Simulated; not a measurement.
# Mn3CuN (Pm-3m): equation of state

Aim: the bulk modulus of Mn3CuN (Pm-3m) from energies at several volumes around the relaxed one.

Method: DFT PBE, scalar-relativistic, plane waves, PAW.

Spin polarisation is switched off on purpose; where the compound carries moments, volume, stiffness and gap are then not the real material's.

**1. The system as given**

Symmetry: Pm-3m, No. 221, cubic system. The conventional cell has a = 3.719 Å, b = 3.719 Å, c = 3.719 Å, α = 90.00°, β = 90.00°, γ = 90.00°. Mn (site symmetry 4/mmm) has 2 N at 1.86 Å as nearest neighbours. Around Cu (site symmetry m-3m) lie 12 Mn at 2.63 Å. N (site symmetry m-3m) has 6 Mn at 1.86 Å as nearest neighbours.

Coordinates:

```
CELL_PARAMETERS angstrom
3.71908 0.00000 0.00000
0.00000 3.71908 0.00000
0.00000 0.00000 3.71908
ATOMIC_POSITIONS crystal
Mn 0.00000 0.50000 0.50000
Mn 0.50000 0.50000 0.00000
Mn 0.50000 0.00000 0.50000
Cu 0.00000 0.00000 0.00000
N 0.50000 0.50000 0.50000
```

An earlier run at PBE left this cell at 10.288 Å³/atom and -0.04 GPa (10×10×10 mesh).

Volume factors to run: 0.980, 1.020, 0.960, 1.040.

**2. At 0.980 of the relaxed volume**

Input file input.yaml:

```yaml
crystal:
  lattice:
    - [3.6941223398, 0.0, 0.0]
    - [0.0, 3.6941223398, 0.0]
    - [0.0, 0.0, 3.6941223398]
  atoms:
    - { symbol: Mn, position: [0.0, 0.5, 0.5] }
    - { symbol: Mn, position: [0.5, 0.5, 0.0] }
    - { symbol: Mn, position: [0.5, 0.0, 0.5] }
    - { symbol: Cu, position: [0.0, 0.0, 0.0] }
    - { symbol: "N", position: [0.5, 0.5, 0.5] }
basis:
  ecutwfc: 420
  ecutrho_ratio: 4
kpoints:
  mp_grid: { grid: [10, 10, 10] }
hamiltonian:
  xc: pbe
scf:
  occupations: { method: gaussian, width: 0.05 }
output:
  forces: true
  stress: true
  eigenvalues: true
```

Launch:

```
$ dft run input.yaml --threads 1 --pin off --max-ram 2560MiB --backend cpu --events-out ev --progress --plain --runs-dir out
```

The runs that follow: Scaling the volume by 1.020; At 0.960 of the relaxed volume; At 1.040 of the relaxed volume.

Q: Predict the outcome of this session. Wanted: V0; B0; B0′; scatter of the fit.

As calculated:

| quantity | value |
| --- | --- |
| V0 | 10.286 Å³/atom |
| B0 | 257 GPa |
| B0′ | 4.5 |
| scatter of the fit | 0.000 meV/atom |

In words: The fitted minimum lies at 10.29 Å³/atom, and the bulk modulus is 257 GPa, a stiff solid. One per cent of compression takes about 2.6 GPa. These are values at 0 K without zero-point motion. Spin polarisation wasn't allowed in this run.

Timing: 5 of the runs behind this (inputs of 5 atoms) took 4.6 to 59 s of wall time each (median 4.6 s), on one thread of Intel Xeon Platinum 8488C (Sapphire Rapids). The hosts were shared, so the times are rough. The program was a development build.
